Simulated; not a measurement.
# CoGe: magnetic states, part 2 of 3

The task, for CoGe: relax the cell, then find which magnetic order is lowest.

DFT r2SCAN, scalar-relativistic, plane waves, PAW. The steps go on from the part before.

## (3) The relaxation

input.yaml

```yaml
crystal:
  lattice:
    - [1.8680674794, 1.8680674794, 3.7361349588]
    - [1.8680674794, 3.7361349588, 1.8680674794]
    - [3.7361349588, 1.8680674794, 1.8680674794]
  atoms:
    - { symbol: Co, position: [0.0, 0.0, 0.0], spin: 1.83 }
    - { symbol: Ge, position: [0.5, 0.5, 0.5] }
basis:
  ecutwfc: 500
kpoints:
  mp_grid: { grid: [18, 18, 18] }
hamiltonian:
  xc: r2scan
scf:
  occupations: { method: gaussian, width: 0.1 }
output:
  forces: true
  stress: true
  eigenvalues: true
  populations: true
  write_density: true
  write_potential: true
  elf: true
  volumetric_format: npy
magnetization:
  spin_polarized: true
relax:
  adjacent_minimum: "off"
  f_tol: 0.01
  max_steps: 80
  cell: { stress_tol: 0.05 }
```

On the command line:

```sh
> dft run input.yaml --threads 1 --pin off --max-ram 2560MiB --backend cpu --events-out ev --progress --plain --runs-dir out
```

The log of the run:

```text
Warning: RAYON_NUM_THREADS=1 ignored (pool sized by the plan → 1); use --threads N
basis.fft_grid_basis auto: the FFT boxes are laid along the combinations [[1, -1, 0], [0, 1, 0], [0, -1, 1]] of the cell's own vectors, 2.642, 4.576 and 2.642 Å long. The dense box has 20×36×20 points. Along the cell's own vectors, as sized, it would have 36×36×36, 3.24 times as many. Of the 12 symmetry operations that the crystal satisfies within crystal.symmetry.tolerance (time reversal apart; of a slab, those that keep its plane) the dense box along the cell's own vectors carries 12, and the one as laid loses 8 of those. basis.fft_grid_basis: typed keeps the cell's own vectors: state it where this run's energies or levels are differenced outside the engine with another run's, or held beside a run that keeps those vectors. Those combinations have planes normal to reciprocal vector 3, as the cell's own vectors have. Each planar average written beside output.write_density, output.write_potential has a row for each plane of the box: 20. The volumetric files lie along those combinations, not along the cell's own vectors: a cube or XSF file states them, and fields.json those of NumPy files.
Engine: dft, aarch64-unknown-linux-gnu
Pseudopotentials: kind: paw
Pseudopotential: Co, paw, valence charge 17, recommended cutoff 500 eV (meta_gga), Co.paw
Pseudopotential: Ge, paw, valence charge 14, recommended cutoff 500 eV (meta_gga), Ge.paw
Functional definition: r2SCAN
  parameter k0 = 0.174
  parameter k1 = 0.065
  parameter a1 = 4.9479
  exchange = r2scan_x(k0 = k0, k1 = k1, a1 = a1)
  correlation = r2scan_c
Crystal: 2 atoms, lattice volume = 26.076 Å³
Basis set: ecut = 500 eV, 663 PW (Γ), FFT grids on a1−a2, a2, −a2+a3, exchange–correlation on 80×144×80 points (64 copies of the dense FFT grid, shifted against one another)
Bands: 21, of which v1, the nominal top of the filled ones, is band 16 counted from 1 (15 counted from 0)
Symmetry: 12 space group operations
Space group: R-3m (ITA 166), of the structure as read, at distance tolerance 3.0e-5 Å
Magnetic group: BNS 166.97 (UNI 1327), of the structure as read, at distance tolerance 3.0e-5 Å
k-points: 580 of 5832
Non-local potential: Co, projectors of the file, l = 0: 3, l = 1: 2, l = 2: 3, l = 3: 1
Non-local potential: Ge, projectors of the file, l = 0: 2, l = 1: 2, l = 2: 3, l = 3: 1
PAW form: soft (Blöchl's): semilocal exchange-correlation on the pseudo side does not see the compensation charge
PAW frozen core: Co, regenerated for the run's functional (the file was generated under x = pbe(κ = 0.804, μ = 0.2195149727645171), c = pbe(β = 0.06672455060314922))
PAW frozen core: Ge, regenerated for the run's functional (the file was generated under x = pbe(κ = 0.804, μ = 0.2195149727645171), c = pbe(β = 0.06672455060314922))
PAW one-centre angular grid: Co, 590 points (default); XC on 160 Gauss nodes
PAW one-centre angular grid: Ge, 590 points (default); XC on 160 Gauss nodes
Initial density: superposition of atomic densities (chi_scale 0.1, normalization cell)
Starting moments: Σ|m| = 1.83 μB on 1 of 2 sites
Initial wavefunctions: pseudopotential atomic-orbital guess
Functional: x = r2scan, c = r2scan; τ floored in thin density (d = 2e-4 eV/Å³)
iter 1 solved again at ethr=9.61e-4 eV; its pass at ethr=3.10e-3 eV (dr2=2.98e-1 eV) is discarded
SCF iter   1: F=—  HF=-9432.592852 eV  |F-HF|=—  |Δ(HF+E_count)|=         —  Δρ=3.71e-2 (↑1.51e-2 ↓3.71e-2)  dr2=3.25e-1  dr2_τ=7.96e-3  dr2_m=1.02e-1  M=1.665 μB ∫|m|=1.870 μB  β_m=1.00  ethr=9.61e-4  ⟨swp⟩=2.4  Hψ=141209  notcnv=0
Mixer restart at iter 1: flushing history
eigensolver tolerance schedule calibrated: the retry pair's looser diagonalisation under-reported the residual by θ = 0.08 (0.16/decade); ethr = c·dr2/N_el runs at the constant in force after the calibration composes with the one it found (an armed cap, an earlier calibration), c = 3.7e-2
preconditioner: auto → none  [metal: Δε(μ)=0.001 eV  Ē_g=19.269 eV  σ=0.100 eV  W_gap=0.01  n_scr=8 (ndim 8)  ℏωp=34.9 eV  f_vac=0.000  D(μ)=2.12/eV (n_scr^D=28)  sad-step TF]
SCF iter   2: F=—  HF=-9432.768571 eV  |F-HF|=—  |Δ(HF+E_count)|=   1.76e-1  Δρ=1.69e-2 (↑1.41e-2 ↓1.69e-2)  dr2=3.32e-1  dr2_τ=1.29e-3  dr2_m=2.98e-3  M=1.595 μB ∫|m|=1.893 μB  β_m=1.00  ethr=3.92e-4  ⟨swp⟩=3.3  Hψ=44670  notcnv=0  defer=67  κ⁻¹=1.0e0(r=1)
SCF iter   3: F=—  HF=-9433.066617 eV  |F-HF|=—  |Δ(HF+E_count)|=   2.98e-1  Δρ=1.24e-2 (↑8.27e-3 ↓1.24e-2)  dr2=5.16e-2  dr2_τ=4.92e-4  dr2_m=2.75e-3  M=1.586 μB ∫|m|=1.911 μB  β_m=1.00  ethr=3.92e-4  ⟨swp⟩=2.0  Hψ=38831  notcnv=0  defer=993  κ⁻¹=2.4e-1(r=2)
SCF iter   4: F=—  HF=-9433.785723 eV  |F-HF|=—  |Δ(HF+E_count)|=         —  Δρ=3.63e-2 (↑6.57e-3 ↓3.63e-2)  dr2=1.36e-1  dr2_τ=2.72e-3  dr2_m=7.65e-2  M=1.741 μB ∫|m|=2.047 μB  β_m=1.00  ethr=6.22e-5  ⟨swp⟩=2.0  Hψ=48716  notcnv=0  defer=995
Mixer restart at iter 4: flushing history
SCF iter   5: F=—  HF=-9434.054940 eV  |F-HF|=—  |Δ(HF+E_count)|=   2.69e-1  Δρ=8.82e-2 (↑4.16e-2 ↓8.82e-2)  dr2=3.79e0  dr2_τ=9.94e-3  dr2_m=1.36e-1  M=1.529 μB ∫|m|=1.775 μB  β_m=1.00  ethr=6.03e-5  ⟨swp⟩=3.0  Hψ=59628  notcnv=0  defer=1102
SCF iter   6: F=—  HF=-9433.907773 eV  |F-HF|=—  |Δ(HF+E_count)|=   1.47e-1  Δρ=4.24e-2 (↑2.63e-2 ↓4.24e-2)  dr2=8.45e-1  dr2_τ=2.47e-3  dr2_m=1.87e-2  M=1.638 μB ∫|m|=1.896 μB  β_m=1.00  ethr=6.03e-5  ⟨swp⟩=3.6  Hψ=69924  notcnv=0  defer=1033  κ⁻¹=1.0e0(r=1)
SCF iter   7: F=—  HF=-9433.729936 eV  |F-HF|=—  |Δ(HF+E_count)|=   1.78e-1  Δρ=3.28e-3 (↑3.28e-3 ↓2.65e-3)  dr2=1.14e-2  dr2_τ=9.79e-5  dr2_m=6.12e-5  M=1.598 μB ∫|m|=1.861 μB  β_m=1.00  ethr=6.03e-5  ⟨swp⟩=2.4  Hψ=57443  notcnv=0  defer=1128  κ⁻¹=7.2e-4(r=2)
SCF iter   8: F=—  HF=-9433.738240 eV  |F-HF|=—  |Δ(HF+E_count)|=   8.30e-3  Δρ=2.64e-3 (↑1.68e-3 ↓2.64e-3)  dr2=5.27e-3  dr2_τ=3.22e-5  dr2_m=1.08e-4  M=1.595 μB ∫|m|=1.858 μB  β_m=1.00  ethr=1.37e-5  ⟨swp⟩=1.2  Hψ=30996  notcnv=0  defer=1121  κ⁻¹=6.0e-5(r=3)
SCF iter   9: F=—  HF=-9433.745327 eV  |F-HF|=—  |Δ(HF+E_count)|=   7.09e-3  Δρ=1.92e-3 (↑7.88e-4 ↓1.92e-3)  dr2=1.60e-3  dr2_τ=8.86e-6  dr2_m=1.56e-4  M=1.589 μB ∫|m|=1.850 μB  β_m=1.00  ethr=6.35e-6  ⟨swp⟩=2.1  Hψ=31954  notcnv=0  defer=1121  κ⁻¹=7.0e-6(r=4)
SCF iter  10: F=—  HF=-9433.749541 eV  |F-HF|=—  |Δ(HF+E_count)|=   4.21e-3  Δρ=4.07e-4 (↑1.51e-4 ↓4.07e-4)  dr2=4.29e-5  dr2_τ=3.33e-7  dr2_m=1.05e-5  M=1.578 μB ∫|m|=1.834 μB  β_m=1.00  ethr=1.93e-6  ⟨swp⟩=2.0  Hψ=41793  notcnv=0  defer=1127  κ⁻¹=3.9e-7(r=5)
SCF iter  11: F=—  HF=-9433.749691 eV  |F-HF|=—  |Δ(HF+E_count)|=   1.50e-4  Δρ=1.40e-4 (↑1.40e-4 ↓1.01e-4)  dr2=2.69e-6  dr2_τ=5.63e-8  dr2_m=1.62e-6  M=1.577 μB ∫|m|=1.831 μB  β_m=1.00  ethr=5.17e-8  ⟨swp⟩=2.0  Hψ=41870  notcnv=0  defer=1127  κ⁻¹=9.8e-8(r=6)
SCF iter  12: F=—  HF=-9433.749721 eV  |F-HF|=—  |Δ(HF+E_count)|=   2.92e-5  Δρ=1.09e-4 (↑5.92e-5 ↓1.09e-4)  dr2=2.34e-6  dr2_τ=1.45e-8  dr2_m=1.07e-6  M=1.576 μB ∫|m|=1.830 μB  β_m=1.00  ethr=3.25e-9  ⟨swp⟩=2.0  Hψ=42388  notcnv=0  defer=1127  κ⁻¹=3.8e-8(r=7)
SCF iter  13: F=—  HF=-9433.749741 eV  |F-HF|=—  |Δ(HF+E_count)|=   2.09e-5  Δρ=5.07e-5 (↑1.86e-5 ↓5.07e-5)  dr2=2.95e-7  dr2_τ=3.47e-9  dr2_m=2.47e-7  M=1.575 μB ∫|m|=1.828 μB  β_m=1.00  ethr=2.83e-9  ⟨swp⟩=2.4  Hψ=43353  notcnv=0  defer=1127  κ⁻¹=1.7e-9(r=8)
SCF iter  14: F=—  HF=-9433.749742 eV  |F-HF|=—  |Δ(HF+E_count)|=   3.72e-7  Δρ=8.13e-6 (↑8.13e-6 ↓7.88e-6)  dr2=1.78e-8  dr2_τ=5.12e-10  dr2_m=2.45e-9  M=1.575 μB ∫|m|=1.828 μB  β_m=1.00  ethr=3.56e-10  ⟨swp⟩=2.0  Hψ=41802  notcnv=0  defer=1127  κ⁻¹=5.5e-9(r=8)
SCF iter  15: F=—  HF=-9433.749742 eV  |F-HF|=—  |Δ(HF+E_count)|=   1.95e-7  Δρ=6.80e-6 (↑3.56e-6 ↓6.80e-6)  dr2=7.18e-9  dr2_τ=8.34e-11  dr2_m=2.47e-9  M=1.575 μB ∫|m|=1.828 μB  β_m=1.00  ethr=2.15e-11  ⟨swp⟩=2.1  Hψ=42553  notcnv=0  defer=1127  κ⁻¹=4.6e-7(r=8)
SCF iter  16: F=-9433.749742 eV  HF=-9433.749742 eV  |F-HF|=1.28e-8  |Δ(HF+E_count)|=   5.76e-8  Δρ=6.29e-6 (↑2.15e-6 ↓6.29e-6)  dr2=1.55e-8  dr2_τ=5.40e-11  dr2_m=1.14e-9  M=1.575 μB ∫|m|=1.828 μB  ethr=8.66e-12  ⟨swp⟩=9.1  Hψ=150699  notcnv=0
SCF 1 converged in 16 iterations: F = -9433.749742 eV  dr2 = 1.55e-8
relax step   1: F+E_penalty+E_count = -9433.74974205 eV  Δ(F+E_penalty+E_count) = +0.000e0 eV  max|allowed force component| = 2.356e-28 eV/Å  Δτ_max = 0.0000 Å  P = +2.732 GPa  Ω = 26.076 Å³  (16 SCF iters, dr2 threshold 1.00e-7 eV, accepted)
[... from here on, the SCF cycles and remarks between the steps are left out ...]
relax step   2: F+E_penalty+E_count = -9433.96839217 eV  Δ(F+E_penalty+E_count) = -2.187e-1 eV  max|allowed force component| = 1.714e-28 eV/Å  Δτ_max = 0.0000 Å  P = -0.120 GPa  Ω = 26.357 Å³  energy of the carried Pulay correction = -2.591e-4 eV  (12 SCF iters, dr2 threshold 2.00e-7 eV, accepted)
relax step   3: F+E_penalty+E_count = -9434.05317502 eV  Δ(F+E_penalty+E_count) = -8.478e-2 eV  max|allowed force component| = 1.010e-28 eV/Å  Δτ_max = 0.0000 Å  P = -2.742 GPa  Ω = 25.829 Å³  energy of the carried Pulay correction = +8.415e-5 eV  (21 SCF iters, dr2 threshold 2.00e-7 eV, accepted)
relax step   4: F+E_penalty+E_count = -9434.08549986 eV  Δ(F+E_penalty+E_count) = -3.232e-2 eV  max|allowed force component| = 3.261e-29 eV/Å  Δτ_max = 0.0000 Å  P = +3.453 GPa  Ω = 24.502 Å³  energy of the carried Pulay correction = +1.060e-3 eV  (14 SCF iters, dr2 threshold 2.00e-7 eV, accepted)
relax step   5: F+E_penalty+E_count = -9434.09006158 eV  Δ(F+E_penalty+E_count) = -4.562e-3 eV  max|allowed force component| = 3.261e-29 eV/Å  Δτ_max = 0.0000 Å  P = -0.443 GPa  Ω = 25.106 Å³  energy of the carried Pulay correction = +5.999e-4 eV  (14 SCF iters, dr2 threshold 2.00e-7 eV, accepted)
relax step   6: F+E_penalty+E_count = -9434.09086918 eV  Δ(F+E_penalty+E_count) = -8.076e-4 eV  max|allowed force component| = 9.677e-29 eV/Å  Δτ_max = 0.0000 Å  P = -0.070 GPa  Ω = 25.066 Å³  energy of the carried Pulay correction = +6.239e-4 eV  (10 SCF iters, dr2 threshold 2.00e-7 eV, accepted)
relax step   7: F+E_penalty+E_count = -9434.09094355 eV  Δ(F+E_penalty+E_count) = -7.437e-5 eV  max|allowed force component| = 4.733e-29 eV/Å  Δτ_max = 0.0000 Å  P = -0.006 GPa  Ω = 25.047 Å³  energy of the carried Pulay correction = +6.392e-4 eV  (8 SCF iters, dr2 threshold 1.21e-7 eV, accepted)
relax step   8: F+E_penalty+E_count = -9434.09158621 eV  Δ(F+E_penalty+E_count) = -6.427e-4 eV  max|allowed force component| = 9.151e-29 eV/Å  Δτ_max = 0.0000 Å  P = -0.007 GPa  Ω = 25.047 Å³  stress off target by 5.08e-2 GPa  SCF on the basis re-selected at this cell (its energy is not comparable with the rows above)  (14 SCF iters)
relax step   9: F+E_penalty+E_count = -9434.09158736 eV  Δ(F+E_penalty+E_count) = -1.142e-6 eV  max|allowed force component| = 7.152e-29 eV/Å  Δτ_max = 0.0000 Å  P = +0.001 GPa  Ω = 25.047 Å³  energy of the carried Pulay correction = -3.365e-8 eV  (7 SCF iters, dr2 threshold 6.45e-9 eV, accepted)
relax step  10: F+E_penalty+E_count = -9434.09158725 eV  Δ(F+E_penalty+E_count) = +1.090e-7 eV  max|allowed force component| = 1.683e-29 eV/Å  Δτ_max = 0.0000 Å  P = +0.000 GPa  Ω = 25.047 Å³  stress off target by 8.23e-4 GPa  SCF on the basis re-selected at this cell (its energy is not comparable with the rows above)  (11 SCF iters)
basis re-selected at this cell: Δ(F+E_penalty+E_count) = +1.090e-7 eV, ΔP = -0.000 GPa vs the last step (what re-selecting the basis moved, of the pressure what is left beyond the Pulay correction that the steps carried, after the strain that the cell walked since its last selection, with what the two solves' SCF thresholds leave and, on support functions, any second-order correction that the steps lacked; it is no measure of the basis error at this ecutwfc). This SCF's stress stands 8.23e-4 GPa from its target on what of the cell is left free (relax.cell.stress_tol is 5.00e-2 GPa) and its largest allowed force component is 1.68e-29 eV/Å (relax.f_tol is 1.00e-2 eV/Å): within both
SCF converged after 11 iterations
Stability not checked: this state was not tested for a lower state beside it, because the mixer in use, unlike msr1, does not test its closes by its own steps (another_mixer; see scf.mixing.algorithm and scf.lower_state_search)
Magnetization: 0.7779 μB (15.8889 up, 15.1111 down)
Absolute magnetization: 0.9860 μB (∫|ρ↑−ρ↓|, with the PAW one-centre terms)
Spin contamination: 0.0379 ħ² per cell (⟨S²⟩ above its minimum at these occupations)
Per-site moments (μB) at R_I (Å): [(0.8789457211709335, 1.0140993578749367), (-0.026398474915717514, 1.0140993578749367)]
Free energy (F): -9434.091587 eV
Harris-Foulkes:  -9434.091587 eV  (|F-HF|=5.46e-12)
Internal energy: -9434.084813 eV  (E = F + TS)
E sigma→0 (E₀):  -9434.088200 eV
Entropy (-TS):   -0.006774 eV (-3.387 meV/atom)
Fermi energy:    16.919735 eV
--- Per-component energies (eV) ---
  E_band       = -336.872108
  E_kinetic    = 568.769755
  E_local      = -4912.856208  (includes V_loc(G=0)·N_el)
  E_nonlocal   = 882.657156
  E_hartree    = 2122.826089
  E_xc         = -227.463005
  E_vxc        = -299.196917  (∫ρ·V_xc dr)
  E_paw        = -3562.166222  (= ΣΔE_a)
  E_vpaw       = -840.582602  (= ΣTr[D̂ρ^β])
  E_aug_tail   = 0.000053  (compensation charges beyond the density's cutoff)
  E_vtau       = 18.684621  (kinetic-family band-sum trace: ∫τ·v_τ [+ j·A + Jᵃ·Aᵃ] dr)
  E_ewald      = -4304.471460
  E_core_change = -1.380972  (= ΣΔE_core)
  E_smearing   = -0.006774  (= −TS)
  E_closure    = 0.000000  (closes the sum)
  Σ components = -9434.091587   (vs F -9434.091587, Δ=0.00e0)
--- Forces (eV/Å), atoms counted from 1 ---
  atom   1  Co     0.00000000    -0.00000000    -0.00000000
  atom   2  Ge    -0.00000000    -0.00000000     0.00000000
  max |Σ_I F_I| component: 5.05e-29 eV/Å
--- Stress (GPa, compression-positive) ---
        0.000285      -0.000538      -0.000538
       -0.000538       0.000285      -0.000538
       -0.000538      -0.000538       0.000285
  P = ⅓ Tr σ = 0.0003 GPa (0.003 kbar)
--- Band table (eV; the first three rows and the last of 1160) ---
  k-point 0 ↑: bands = ["-82.0931", "-44.0075", "-44.0075", "-43.7684", "-8.6142", "-8.6142", "-8.5232", "-8.4317", "-8.4317", "2.4703", "13.0034", "13.9219", "14.5462", "14.5462", "15.4197", "15.4197", "20.2802", "27.0244", "27.0244", "33.0326", "33.4355"]
  k-point 1 ↑: bands = ["-82.0928", "-44.0097", "-44.0081", "-43.7681", "-8.6154", "-8.6091", "-8.5197", "-8.4346", "-8.4323", "2.5576", "13.0192", "13.8275", "14.5506", "14.5791", "15.3987", "15.5632", "20.3346", "26.2995", "26.8223", "31.7049", "33.8013"]
  k-point 2 ↑: bands = ["-82.0922", "-44.0162", "-44.0097", "-43.7673", "-8.6192", "-8.5944", "-8.5090", "-8.4429", "-8.4339", "2.8194", "13.0277", "13.6972", "14.5020", "14.6745", "15.3384", "15.9252", "20.5087", "24.6106", "26.3317", "30.5509", "32.3967"]
  k-point 579 ↓: bands = ["-80.7201", "-42.7713", "-42.4763", "-42.4763", "-8.6174", "-8.6174", "-8.5238", "-8.4314", "-8.4314", "3.7376", "8.3025", "15.3666", "15.8321", "15.8321", "16.1484", "16.1484", "27.9393", "27.9393", "29.5450", "31.5649", "31.5649"]
--- Relaxed structure (8 steps of the walk, 8 accepted, 2 SCFs on fresh bases) ---
  F+E_penalty+E_count = -9434.09158725 eV   max|allowed force component| = 1.683e-29 eV/Å   (the final SCF, on the basis selected at the relaxed cell)
  cell:  # Å, volume = 25.0470 Å³
    - [1.4863319303340434, 1.4863319303340434, 3.459640323234032]
    - [1.4863319303340434, 3.459640323234032, 1.4863319303340434]
    - [3.459640323234032, 1.4863319303340434, 1.4863319303340434]
  atoms:
    - { symbol: Co, position: [8.757913631374407e-34, 2.5291093319297034e-34, -2.416883461362121e-33] }
    - { symbol: Ge, position: [0.4999999999999998, 0.4999999999999998, 0.4999999999999998] }
--- Löwdin populations: 2 sites ---
  site symbol       q [e]    m [muB]
     0     Co     16.5547     0.8516
     1     Ge     14.2657    -0.0472
  spilling = 0.005794 (of n_electrons = 31.000000)
```

It took 22 min on 1 thread of Arm Neoverse V2, shared host; peak memory 0.96 GiB.

Relaxation path:

```
step  E - E(step 1) (eV/cell)  largest force component (eV/Å)  pressure (GPa)  volume (Å³)
   1                   0.0000                          0.0000            2.73        26.08
   2                  -0.2187                          0.0000           -0.12        26.36
   3                  -0.3034                          0.0000           -2.74        25.83
   4                  -0.3358                          0.0000            3.45        24.50
   5                  -0.3403                          0.0000           -0.44        25.11
   6                  -0.3411                          0.0000           -0.07        25.07
   7                  -0.3412                          0.0000           -0.01        25.05
   8                  -0.3418                          0.0000           -0.01        25.05
   9                  -0.3418                          0.0000            0.00        25.05
  10                  -0.3418                          0.0000            0.00        25.05
```

Step 1 is the start. Steps 8, 10 each repeat the geometry before them on a plane-wave basis chosen anew, so the energy can jump there without any move.

Lengths and angles in the start's conventional setting:

|  | before | after | change |
| --- | --- | --- | --- |
| a (Å) | 2.642 | 2.791 | +5.6 % |
| b (Å) | 2.642 | 2.791 | +5.6 % |
| c (Å) | 12.942 | 11.141 | -13.9 % |
| volume (Å³/atom) | 13.04 | 12.52 | -3.9 % |
| shortest distance (Å) | 2.642 | 2.458 | -6.9 % |
| space group (0.01 Å) | R-3m | R-3m | same |

Forces and stress were held to the start's 12 operations: a distortion of lower symmetry was not tested.

Per atom:

```tsv
atom	moment in the atom's sphere (μB)	Löwdin electrons
Co1	0.88	16.55
Ge2	-0.03	14.27
```

The Löwdin counts miss 0.18 of the 31 electrons, which the atomic orbitals do not span, so they are no charges.

The maps below are laid out on this run's own conventional cell (a, b, c = 2.791, 2.791, 11.141 Å).

Density in a lattice plane of the grid's cell (edges 2.79 and 11.14 Å, at 0.000 of the third edge), which holds Co and Ge.

Ten even steps from ' ' (0.14 e/Å³) to '@' (57.16 e/Å³):
```
            
            
            
            
            
            
            
            
            
@@..      ..
            
            
            
            
            
            
            
            
            
@@..      ..
```
Columns run along the first of these edges and rows up along the second, over one cell in 6 and 20 even steps from the bottom left corner. Atoms in the plane (fractional): Co at (0.00, 0.00), Ge at (1.00, 0.50).

ELF in the same plane.

Values, 12 rows by 6 columns:
```
0.18 0.23 0.38 0.44 0.38 0.23
0.30 0.35 0.33 0.32 0.34 0.35
0.15 0.24 0.39 0.41 0.39 0.24
0.30 0.21 0.14 0.18 0.14 0.21
0.46 0.48 0.38 0.25 0.38 0.48
0.17 0.09 0.33 0.37 0.33 0.09
0.46 0.48 0.38 0.25 0.38 0.48
0.30 0.21 0.14 0.18 0.14 0.21
0.15 0.24 0.39 0.41 0.39 0.24
0.30 0.35 0.34 0.32 0.33 0.35
0.18 0.23 0.38 0.44 0.38 0.23
0.98 0.68 0.15 0.29 0.15 0.68
```
Columns run along the first of these edges and rows up along the second, over one cell in 6 and 12 even steps from the bottom left corner. Atoms in the plane (fractional): Co at (0.00, 0.00), Ge at (1.00, 0.50).

Both are smooth fields of the valence electrons: close to the nuclei they are not physical.

Spin density (up less down) in a lattice plane of the grid's cell (edges 2.79 and 11.14 Å, at 0.000 of the third edge), which holds Co and Ge.

Values in e/Å³, 12 rows by 6 columns:
```
 0.03  0.00 -0.01 -0.01 -0.01  0.00
 0.00  0.00  0.00  0.00  0.00  0.00
 0.00  0.00 -0.01 -0.01 -0.01  0.00
-0.01  0.00  0.04  0.10  0.04  0.00
-0.01 -0.01 -0.01  0.00 -0.01 -0.01
-0.02  0.00  0.00  0.00  0.00  0.00
-0.01 -0.01 -0.01  0.00 -0.01 -0.01
-0.01  0.00  0.04  0.10  0.04  0.00
 0.00  0.00 -0.01 -0.01 -0.01  0.00
 0.00  0.00  0.00  0.00  0.00  0.00
 0.03  0.00 -0.01 -0.01 -0.01  0.00
 3.90  0.81  0.05 -0.01  0.05  0.81
```
Columns run along the first of these edges and rows up along the second, over one cell in 6 and 12 even steps from the bottom left corner. Atoms in the plane (fractional): Co at (0.00, 0.00), Ge at (1.00, 0.50).

Outside the cores ELF peaks at 0.56 beside Ge, off the lines to its neighbours, 1.2 Å from Ge; 0.46 on the Ge–Co line, 1.2 Å from Ge.

## (4) Magnetic start: no spin polarisation

input.yaml

```yaml
crystal:
  lattice:
    - [1.4863319303, 1.4863319303, 3.4596403232]
    - [1.4863319303, 3.4596403232, 1.4863319303]
    - [3.4596403232, 1.4863319303, 1.4863319303]
  atoms:
    - { symbol: Co, position: [0.0, 0.0, 0.0] }
    - { symbol: Ge, position: [0.5, 0.5, 0.5] }
basis:
  ecutwfc: 500
kpoints:
  mp_grid: { grid: [18, 18, 18] }
hamiltonian:
  xc: r2scan
scf:
  occupations: { method: gaussian, width: 0.1 }
  lower_state_search: "off"
output:
  forces: true
  stress: true
  eigenvalues: true
```

On the command line:

```sh
> dft run input.yaml --threads 1 --pin off --max-ram 2560MiB --backend cpu --events-out ev --progress --plain --runs-dir out
```

The log of the run (excerpt; [...] marks lines left out):

```text
Warning: RAYON_NUM_THREADS=1 ignored (pool sized by the plan → 1); use --threads N
[...]
[... 4 set-up lines as earlier in the session ...]
[...]
Crystal: 2 atoms, lattice volume = 25.047 Å³
[...]
--- Stress (GPa, compression-positive) ---
       -2.934387      -2.286240      -2.286240
       -2.286240      -2.934387      -2.286240
       -2.286240      -2.286240      -2.934387
  P = ⅓ Tr σ = -2.9344 GPa (-29.344 kbar)
--- Band table (eV; the first three rows and the last of 580) ---
  k-point 0: bands = ["-81.2998", "-43.3293", "-43.0535", "-43.0535", "-8.7202", "-8.7202", "-8.6210", "-8.5295", "-8.5295", "2.3741", "13.4097", "13.8415", "15.4446", "15.4446", "15.8494", "15.8494", "20.5946", "26.9577", "26.9577", "32.9745"]
[...]
```

Run time: 38 s. Hardware: 1 thread of Arm Neoverse V2, shared host; peak memory 0.64 GiB.

Read-out: -4717.0231 eV/atom at zero smearing, pressure -2.93 GPa and no gap on the mesh.

(Continued in part 3 of 3.)
